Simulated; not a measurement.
# Cl2H2SeSn: geometry optimisation in Python

What geometry does Cl2H2SeSn take? Wanted for Cl2H2SeSn: a geometry optimisation.

Program: the Python package of the program. Level of theory: PBE0/def2-SVP. These are calculated values, not measurements.

## 1. The system

Bond lengths: Cl1–Sn2 2.322 Å, Sn2–Cl3 2.310 Å, Sn2–Se4 2.540 Å, Sn2–H5 1.771 Å, Se4–H6 1.444 Å. Angles: Cl1–Sn2–Cl3 106.3°, Cl1–Sn2–Se4 108.4°, Cl1–Sn2–H5 108.4°, Cl3–Sn2–Se4 109.4°, Cl3–Sn2–H5 108.4°, Se4–Sn2–H5 115.5°, Sn2–Se4–H6 93.5°.

cl2h2sesn.xyz, read by the script:

```xyz
6

Cl   -1.10896   -1.53662    1.28037
Sn    0.46526   -0.18574    0.23725
Cl    1.93606   -1.60971   -0.83342
Se   -0.72770    1.24845   -1.48593
H     1.35482    0.70329    1.48392
H    -1.91947    1.38034   -0.68220
```

## 2. Script

Contents of opt.py:

```python
# -*- coding: utf-8 -*-
import warnings

import dft as az
import numpy as np

warnings.simplefilter("ignore", az.DeckWarning)

mol = az.Crystal.molecule_from_extxyz("cl2h2sesn.xyz")

job = mol.calculation()
job = job.basis(gaussian="def2-SVP").functional("PBE0")
symbols = [site.symbol for site in mol.cartesian_sites]
start = np.array([site.position_ang for site in mol.cartesian_sites], dtype=float)
def progress(event):
    if event["event"] == "relax_step":
        row = event["data"]
        print(f"step {row['step']:3d}  E = {row['lagrangian_ev']:.6f} eV  max force {row['allowed_force_max_ev_ang']:.4f} eV/A")


report = job.relax(force_tolerance=0.02).session().plan().execute(on_event=progress).report
end = np.array(report["positions_ang"])

print("reference energy %16.6f eV" % report["reference_energy_ev"])
print("total energy     %16.6f eV" % report["free_energy_ev"])
print("occupied (up, down):", report["n_occupied"], " virtual:", report["n_virtual"], " frozen:", report["n_frozen"])

print("bond        before    after (A)")
for i, j in [(0, 1), (1, 2), (1, 3), (1, 4), (3, 5)]:
    d0, d1 = (np.linalg.norm(xyz[i] - xyz[j]) for xyz in (start, end))
    print(f"{symbols[i]}{i}-{symbols[j]}{j}".ljust(10), f"{d0:8.4f} {d1:8.4f}")
```

## 3. Running it

Launch:

```sh
> python opt.py
```

The program printed:

```text
step   1  E = -96230.259264 eV  max force 0.9641 eV/A
step   2  E = -96230.271763 eV  max force 0.6361 eV/A
step   3  E = -96230.319439 eV  max force 0.0970 eV/A
step   4  E = -96230.320331 eV  max force 0.0084 eV/A
reference energy    -96230.320357 eV
total energy        -96230.320357 eV
occupied (up, down): [46, 46]  virtual: [58, 58]  frozen: 0
bond        before    after (A)
Cl0-Sn1      2.3219   2.3453
Sn1-Cl2      2.3103   2.3408
Sn1-Se3      2.5396   2.5197
Sn1-H4       1.7708   1.7061
Se3-H5       1.4435   1.4731
```

It took 36 s on 1 thread of Arm Neoverse V2, shared host; peak memory 0.35 GiB.

Lines on the test bed's own set-up are left out of the output.

A comment line of the script is reworded here; the code is as run.

## 4. The run's own record

From the engine's report, whether the script printed it or not:

```csv
item,value
SCF cycles in all,54
orbitals,104
total energy (eV),-96230.32036
```

## 5. How the relaxation went

Step by step:

| step | energy from step 1 (eV) | largest force component (eV/Å) |
| --- | --- | --- |
| 1 | 0.0000 | 0.9641 |
| 2 | -0.0125 | 0.6361 |
| 3 | -0.0602 | 0.0970 |
| 4 | -0.0611 | 0.0084 |

Step 1 is the start.

Before: Bond lengths: Cl1–Sn2 2.322 Å, Sn2–Cl3 2.310 Å, Sn2–Se4 2.540 Å, Sn2–H5 1.771 Å, Se4–H6 1.444 Å. Angles: Cl1–Sn2–Cl3 106.3°, Cl1–Sn2–Se4 108.4°, Cl1–Sn2–H5 108.4°, Cl3–Sn2–Se4 109.4°, Cl3–Sn2–H5 108.4°, Se4–Sn2–H5 115.5°, Sn2–Se4–H6 93.5°.

After: Bond lengths: Cl1–Sn2 2.345 Å, Sn2–Cl3 2.341 Å, Sn2–Se4 2.520 Å, Sn2–H5 1.706 Å, Se4–H6 1.473 Å. Angles: Cl1–Sn2–Cl3 108.1°, Cl1–Sn2–Se4 108.4°, Cl1–Sn2–H5 107.5°, Cl3–Sn2–Se4 107.0°, Cl3–Sn2–H5 107.7°, Se4–Sn2–H5 117.7°, Sn2–Se4–H6 90.2°.

## 6. Results

| quantity | value |
| --- | --- |
| total energy | -96230.3204 eV |
| dipole moment | 2.45 D |
| moves of the relaxation | 3 |
| energy gained | 0.061 eV |
| last largest force component | 0.0084 eV/Å |

The relaxation took 3 moves; the largest shift is 0.066 Å, of atom 6 (H). What to keep in mind:
- The end point is the stationary point reached from this start; no frequency run checks that it is a minimum, and the basis set is modest.
- def2 sets replace the cores of elements past krypton by effective core potentials.
